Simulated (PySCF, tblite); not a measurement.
**C3H11B2N: geometry, infrared bands and NMR shifts**

What infrared bands and NMR shifts should C3H11B2N (`B[C@H](C)CBN`) show?

Computed with tblite 0.8.0 and PySCF 2.14.0, with density-fitted response routines of our own, on a single molecule in the gas phase. Atoms count from 0, in the outputs and in this text.

### 1 The starting structure

17 atoms, charge 0, multiplicity 1; geometry from: force field or distance geometry start.

Bonds of the start (Å): B0–C1 1.59, C1–C2 1.52, C1–C3 1.54, C3–B4 1.60, B4–N5 1.52, B0–H6 1.18, B0–H7 1.18, C1–H8 1.12, C2–H9 1.10, C2–H10 1.12, C2–H11 1.11, C3–H12 1.09, C3–H13 1.12, B4–H14 1.18, N5–H15 1.04, N5–H16 1.05.

### 2 Geometry optimisation with GFN2-xTB

What the job is given:

```
{"job": {"kind": "relax", "xc": "GFN2-xTB", "basis": "xTB"}, "charge": 0, "multiplicity": 1}
B     -2.071000    -1.110100    -0.577500
C     -0.975000    -0.233100     0.176000
C     -1.152700     1.249500    -0.130900
C      0.437700    -0.724700    -0.210200
B      1.579600    -0.109300     0.733300
N      2.676500     0.747400     0.113100
H     -2.127800    -2.272700    -0.413000
H     -2.854700    -0.591800    -1.298000
H     -1.126300    -0.395600     1.276700
H     -0.451500     1.869200     0.454100
H     -2.191100     1.577900     0.139700
H     -1.003500     1.446500    -1.214800
H      0.648800    -0.485600    -1.254700
H      0.504800    -1.836900    -0.086800
H      1.548000    -0.283700     1.895500
H      3.229900     0.130300    -0.507900
H      3.321300     1.034800     0.895400
```

On the command line:

```bash
> OMP_NUM_THREADS=1 python probes_run.py task.json out
```

This one command runs all jobs of the session in turn.

The log of the run:

```text
step      E/eV     max force
  0    -473.28915    3.218
  1    -473.54330    2.167
  2    -473.68893    1.498
  3    -473.75539    0.981
  4    -473.88612    1.265
  5    -473.94002    0.955
  6    -474.01642    0.662
  7    -474.04466    0.763
  8    -474.06124    0.504
  9    -474.07703    0.362
 10    -474.09960    0.367
 11    -474.11363    0.412
 12    -474.13051    0.361
 13    -474.13866    0.349
 14    -474.14670    0.312
 15    -474.15199    0.229
 16    -474.15608    0.159
 17    -474.15865    0.139
 18    -474.16042    0.147
 19    -474.16175    0.118
 20    -474.16293    0.076
 21    -474.16398    0.107
 22    -474.16489    0.085
 23    -474.16556    0.070
 24    -474.16607    0.049
 25    -474.16657    0.061
 26    -474.16707    0.057
 27    -474.16743    0.045
 28    -474.16769    0.038
 29    -474.16794    0.048
 30    -474.16824    0.059
 31    -474.16851    0.042
 32    -474.16870    0.035
 33    -474.16885    0.030
 34    -474.16903    0.047
 35    -474.16926    0.055
 36    -474.16948    0.040
 37    -474.16964    0.030
 38    -474.16978    0.028
 39    -474.16993    0.036
 40    -474.17010    0.038
 41    -474.17026    0.030
 42    -474.17040    0.031
 43    -474.17058    0.031
 44    -474.17080    0.048
 45    -474.17104    0.045
 46    -474.17123    0.041
 47    -474.17139    0.038
 48    -474.17154    0.034
 49    -474.17170    0.033
 50    -474.17182    0.023
 51    -474.17192    0.023
 52    -474.17201    0.028
 53    -474.17213    0.027
 54    -474.17226    0.028
 55    -474.17243    0.032
 56    -474.17267    0.038
 57    -474.17307    0.058
 58    -474.17366    0.075
 59    -474.17435    0.073
 60    -474.17496    0.053
 61    -474.17539    0.052
 62    -474.17584    0.063
 63    -474.17645    0.065
 64    -474.17709    0.077
 65    -474.17748    0.072
 66    -474.17776    0.070
 67    -474.17820    0.047
 68    -474.17870    0.072
 69    -474.17941    0.105
 70    -474.18049    0.119
 71    -474.18191    0.114
 72    -474.18364    0.100
 73    -474.18468    0.136
 74    -474.18395    0.284
 75    -474.18657    0.094
 76    -474.18715    0.059
 77    -474.18799    0.042
 78    -474.18824    0.038
 79    -474.18842    0.037
 80    -474.18860    0.031
 81    -474.18883    0.031
 82    -474.18909    0.033
 83    -474.18934    0.042
 84    -474.18957    0.043
 85    -474.18981    0.038
 86    -474.19012    0.038
 87    -474.19049    0.036
 88    -474.19082    0.040
 89    -474.19102    0.033
 90    -474.19116    0.021
 91    -474.19128    0.022
 92    -474.19141    0.025
 93    -474.19152    0.024
 94    -474.19163    0.024
 95    -474.19176    0.033
 96    -474.19196    0.045
 97    -474.19224    0.047
 98    -474.19253    0.038
 99    -474.19276    0.034
100    -474.19295    0.031
101    -474.19314    0.050
102    -474.19338    0.055
103    -474.19359    0.041
104    -474.19375    0.026
105    -474.19387    0.029
106    -474.19397    0.036
107    -474.19407    0.032
108    -474.19415    0.015
109    -474.19419    0.017
110    -474.19423    0.022
111    -474.19429    0.026
112    -474.19438    0.025
113    -474.19449    0.018
114    -474.19456    0.016
115    -474.19459    0.012
116    -474.19460    0.010
117    -474.19463    0.010
118    -474.19467    0.012
119    -474.19470    0.015
120    -474.19472    0.015
121    -474.19474    0.014
122    -474.19476    0.015
123    -474.19478    0.016
124    -474.19480    0.013
125    -474.19481    0.008
```

Hardware: 1 thread of Arm Neoverse N1, shared host.

Along the way: (not every step is listed)

| step | energy from step 0 (eV) | largest force (eV/Å) |
| --- | --- | --- |
| 0 | 0.0000 | 3.2181 |
| 1 | -0.2541 | 2.1668 |
| 2 | -0.3998 | 1.4983 |
| 3 | -0.4662 | 0.9808 |
| 4 | -0.5970 | 1.2647 |
| 5 | -0.6509 | 0.9549 |
| 6 | -0.7273 | 0.6624 |
| 7 | -0.7555 | 0.7634 |
| 8 | -0.7721 | 0.5039 |
| 19 | -0.8726 | 0.1179 |
| 30 | -0.8791 | 0.0591 |
| 41 | -0.8811 | 0.0301 |
| 52 | -0.8829 | 0.0277 |
| 63 | -0.8873 | 0.0654 |
| 74 | -0.8948 | 0.2839 |
| 85 | -0.9007 | 0.0383 |
| 96 | -0.9028 | 0.0450 |
| 107 | -0.9049 | 0.0316 |
| 118 | -0.9055 | 0.0124 |
| 120 | -0.9056 | 0.0145 |
| 121 | -0.9056 | 0.0139 |
| 122 | -0.9056 | 0.0151 |
| 123 | -0.9056 | 0.0160 |
| 124 | -0.9056 | 0.0127 |
| 125 | -0.9057 | 0.0081 |

Close pairs (by a distance rule), those that changed most:

| bond | before (Å) | after (Å) | change (Å) |
| --- | --- | --- | --- |
| B4–N5 | 1.524 | 1.380 | -0.144 |
| N5–H16 | 1.054 | 1.006 | -0.047 |
| C2–H10 | 1.122 | 1.089 | -0.033 |
| C1–H8 | 1.123 | 1.094 | -0.029 |
| N5–H15 | 1.036 | 1.007 | -0.029 |
| C3–H13 | 1.121 | 1.094 | -0.027 |
| B0–C1 | 1.593 | 1.568 | -0.026 |
| C2–H11 | 1.112 | 1.088 | -0.024 |

The next job starts from the end point, and lists it.

### 3 Harmonic vibrations with GFN2-xTB

What the job is given:

```
{"job": {"kind": "ir", "xc": "GFN2-xTB", "basis": "xTB"}, "charge": 0, "multiplicity": 1}
B     -1.930599    -1.135436    -0.669214
C     -1.035752    -0.224602     0.240248
C     -1.100267     1.280507    -0.020754
C      0.383114    -0.760769    -0.117390
B      1.528105    -0.106828     0.774206
N      2.612056     0.489905     0.163741
H     -2.260487    -2.193505    -0.292993
H     -2.199677    -0.801807    -1.758842
H     -1.179448    -0.389352     1.311948
H     -0.369872     1.810387     0.589386
H     -2.091707     1.663395     0.215314
H     -0.893278     1.497814    -1.066654
H      0.557133    -0.598989    -1.184398
H      0.391561    -1.843644     0.037718
H      1.483597    -0.133477     1.945772
H      2.715264     0.551769    -0.836153
H      3.383260     0.906662     0.658156
```

The log of the run:

```text
mode    cm-1     km/mol
  1      38.4      4.95
  2      74.4      1.03
  3     143.8      4.20
  4     212.9      3.79
  5     236.6      4.08
  6     264.7      0.77
  7     341.4      2.32
  8     368.2      0.82
  9     389.6      2.00
 10     541.7      2.07
 11     629.1    217.48
 12     770.8      4.12
 13     782.8      5.02
 14     807.8     14.38
 15     830.9    192.78
 16     840.4     32.82
 17     891.8      8.95
 18     928.5     31.75
 19     965.1      2.06
 20    1049.5     10.56
 21    1085.7     14.93
 22    1087.7     74.87
 23    1110.6     17.04
 24    1171.7      9.07
 25    1199.8     96.29
 26    1208.1     13.52
 27    1294.3     11.02
 28    1337.5      0.69
 29    1378.8    184.13
 30    1409.8      0.23
 31    1484.9      4.95
 32    1507.4      2.15
 33    1509.1      2.13
 34    1547.1    109.90
 35    2615.5    166.02
 36    2626.9    113.72
 37    2655.9    155.95
 38    2940.5     12.90
 39    2948.2    108.21
 40    2962.1     56.68
 41    3008.9     49.92
 42    3019.8     57.59
 43    3028.4     39.35
 44    3474.3      0.32
 45    3510.9      1.88
```

The strongest bands and the atoms that carry them (share of the mass-weighted mode):

| cm⁻¹ | km/mol | atoms |
| --- | --- | --- |
| 629 | 217.5 | H16 39 %, H15 35 %, N5 22 % |
| 831 | 192.8 | H7 25 %, H6 24 %, B0 20 %, H14 12 % |
| 1379 | 184.1 | B4 55 %, N5 14 %, H16 10 % |
| 1547 | 109.9 | H15 38 %, H16 37 %, N5 19 % |
| 2616 | 166.0 | H14 92 % |
| 2627 | 113.7 | H7 56 %, H6 39 % |
| 2656 | 155.9 | H6 53 %, H7 36 %, B0 11 % |
| 2948 | 108.2 | H8 55 %, H13 31 % |

### 4 NMR shieldings: PBE0/pcSseg-1

The job, as its differences from that of step 3:

```diff
@@ -1,2 +1,2 @@
-{"job": {"kind": "ir", "xc": "GFN2-xTB", "basis": "xTB"}, "charge": 0, "multiplicity": 1}
+{"job": {"kind": "nmr", "xc": "PBE0", "basis": "pcSseg-1"}, "charge": 0, "multiplicity": 1}
 B     -1.930599    -1.135436    -0.669214
```

Method: GIAO PBE0/pcSseg-1 NMR shielding, non-relativistic, gas phase.

The log of the run:

```text
coarse grid: 13312 points
cycle   1  E = -225.0021605881  dE =  3.598e-01  |g| = 4.718e-01  |ddm| = 3.349e+00
cycle   2  E = -224.9889994179  dE =  1.316e-02  |g| = 5.444e-01  |ddm| = 8.795e-01
cycle   3  E = -225.0616720321  dE = -7.267e-02  |g| = 5.177e-02  |ddm| = 4.845e-01
cycle   4  E = -225.0623063346  dE = -6.343e-04  |g| = 1.659e-02  |ddm| = 5.868e-02
cycle   5  E = -225.0623687586  dE = -6.242e-05  |g| = 6.234e-03  |ddm| = 1.521e-02
cycle   6  E = -225.0623772326  dE = -8.474e-06  |g| = 1.506e-03  |ddm| = 5.374e-03
final grid: 126128 points
cycle   7  E = -225.0919423850  dE = -4.115e-05  |g| = 9.071e-03  |ddm| = 2.660e-02
cycle   8  E = -225.0919326264  dE =  9.759e-06  |g| = 1.111e-02  |ddm| = 1.739e-02
cycle   9  E = -225.0919637574  dE = -3.113e-05  |g| = 6.009e-04  |ddm| = 9.550e-03
cycle  10  E = -225.0919638540  dE = -9.656e-08  |g| = 1.222e-04  |ddm| = 6.598e-04
cycle  11  E = -225.0919638572  dE = -3.219e-09  |g| = 4.649e-05  |ddm| = 1.140e-04
cycle  12  E = -225.0919638577  dE = -5.174e-10  |g| = 9.168e-06  |ddm| = 4.508e-05
converged SCF energy = -225.0919638577

GIAO shielding tensors (ppm)
atom      isotropic    diamagn.    paramagn.     s11        s22        s33       span
  0 B       19.904     193.670    -173.766    -47.182    -16.552    123.445    170.627
  1 C      154.627     248.739     -94.111    134.470    152.077    177.334     42.864
  2 C      164.139     248.543     -84.404    148.653    161.702    182.061     33.408
  3 C      173.772     253.682     -79.909    160.025    172.258    189.034     29.010
  4 B       57.807     194.034    -136.227     16.018     43.455    113.948     97.930
  5 N      147.911     316.239    -168.328     45.498    193.595    204.640    159.143
  6 H       24.406      30.464      -6.058     17.988     26.513     28.716     10.728
  7 H       24.704      30.647      -5.943     17.224     27.645     29.242     12.018
  8 H       29.434      32.608      -3.174     24.941     28.256     35.103     10.162
  9 H       30.704      31.510      -0.806     26.342     30.037     35.733      9.391
 10 H       30.331      29.892       0.439     26.117     27.442     37.434     11.318
 11 H       30.914      31.926      -1.012     27.538     28.919     36.284      8.746
 12 H       32.161      35.007      -2.846     28.330     31.185     36.966      8.636
 13 H       31.313      32.535      -1.222     26.140     29.260     38.539     12.399
 14 H       26.620      30.779      -4.159     24.865     26.200     28.796      3.931
 15 H       27.431      31.843      -4.412     23.038     25.952     33.304     10.266
 16 H       27.283      28.644      -1.361     22.757     23.470     35.621     12.863
```

Run time: 34 s. Hardware: 1 thread of Arm Neoverse N1, shared host; peak memory 0.73 GiB.

The references, computed at this level on geometries of the same kind, shield at (ppm): ¹H TMS 31.72, ¹³C TMS 186.9, ¹⁵N NH3 267.7, ¹¹B BF3·OEt2 100.1. Their shielding less the atom's gives the shift. The references are single molecules in the gas phase, so shifts against H2O, NH3, PH3, H3PO4 or CFCl3 are not on the usual liquid scales and can be off by tens of ppm. Atoms listed in one row are averaged.

| atoms | environment | σ (ppm) | δ (ppm) | δ scaled to CDCl3 |
| --- | --- | --- | --- | --- |
| C1 | sp3 CH bonded to B | 154.6 | 32.3 | 29.6 |
| C2 | methyl carbon | 164.1 | 22.8 | 20.3 |
| C3 | sp3 CH2 bonded to B | 173.8 | 13.2 | 10.9 |
| H6, H7 | hydrogen on a boron bonded to C | 24.55 | 7.16 | – |
| H14 | hydrogen on a boron bonded to C, N | 26.62 | 5.10 | – |
| H15, H16 | hydrogen on a nitrogen bonded to B | 27.36 | 4.36 | – |
| H8 | hydrogen on an sp3 CH bonded to B | 29.43 | 2.28 | 2.26 |
| H9, H10, H11 | hydrogen on a methyl carbon | 30.65 | 1.07 | 1.11 |
| H13 | hydrogen on an sp3 CH2 bonded to B | 31.31 | 0.40 | 0.49 |
| H12 | hydrogen on an sp3 CH2 bonded to B | 32.16 | -0.44 | -0.31 |
| B0 | boron bonded to C, 2 H | 19.9 | 80.2 | – |
| B4 | boron bonded to C, N, H | 57.8 | 42.3 | – |
| N5 | nitrogen bonded to B, 2 H | 147.9 | 119.8 | – |

The scaled column applies a straight-line fit of computed shieldings to shifts measured in CDCl3 (root-mean-square error 0.16 ppm for H, 1.9 ppm for C).

The run also stored atomic charges by several schemes (e):

| atoms | Mulliken | IAO | Hirshfeld | ESP fit |
| --- | --- | --- | --- | --- |
| B0 | 0.20 | 0.06 | 0.15 | 0.23 |
| C1 | -0.47 | -0.23 | -0.09 | 0.26 |
| C2 | -0.21 | -0.41 | -0.12 | -0.43 |
| C3 | -0.45 | -0.38 | -0.13 | -0.54 |
| B4 | 0.31 | 0.13 | 0.14 | 0.48 |
| N5 | -0.43 | -0.52 | -0.23 | -0.93 |

Mayer bond orders: B0–C1 0.98, C1–C2 1.03, C1–C3 0.98, C3–B4 0.94, B4–N5 1.40.

### 5 Results

| quantity | value |
| --- | --- |
| strongest single infrared mode (GFN2-xTB) | 629 cm⁻¹, 217 km/mol |
| zero-point energy (GFN2-xTB) | 89.0 kcal/mol |
| ¹³C shifts against TMS (PBE0/pcSseg-1) | 32.3, 22.8, 13.2 ppm |
| ¹H shifts against TMS (PBE0/pcSseg-1, means over atoms taken as alike) | 7.16, 5.10, 4.36, 2.28, 1.07, 0.40, -0.44 ppm |
| ¹¹B shifts against BF3·OEt2 (PBE0/pcSseg-1) | 80.2, 42.3 ppm |
| ¹⁵N shifts against NH3 (PBE0/pcSseg-1) | 119.8 ppm |

What this shows: Relaxing lowered the energy by 0.906 eV in 125 steps; the close pair that moved most is B4–N5, from 1.524 to 1.380 Å. No mode is imaginary among the 45: a minimum at this level. The strongest single mode, at 629 cm⁻¹, moves mainly H16 and H15. Unscaled tight-binding wavenumbers are off by several per cent, some by more. Its intensities can rank the bands wrongly. At PBE0/pcSseg-1: The widest tensor belongs to B0: span 171 ppm, with a paramagnetic part of -174 ppm.
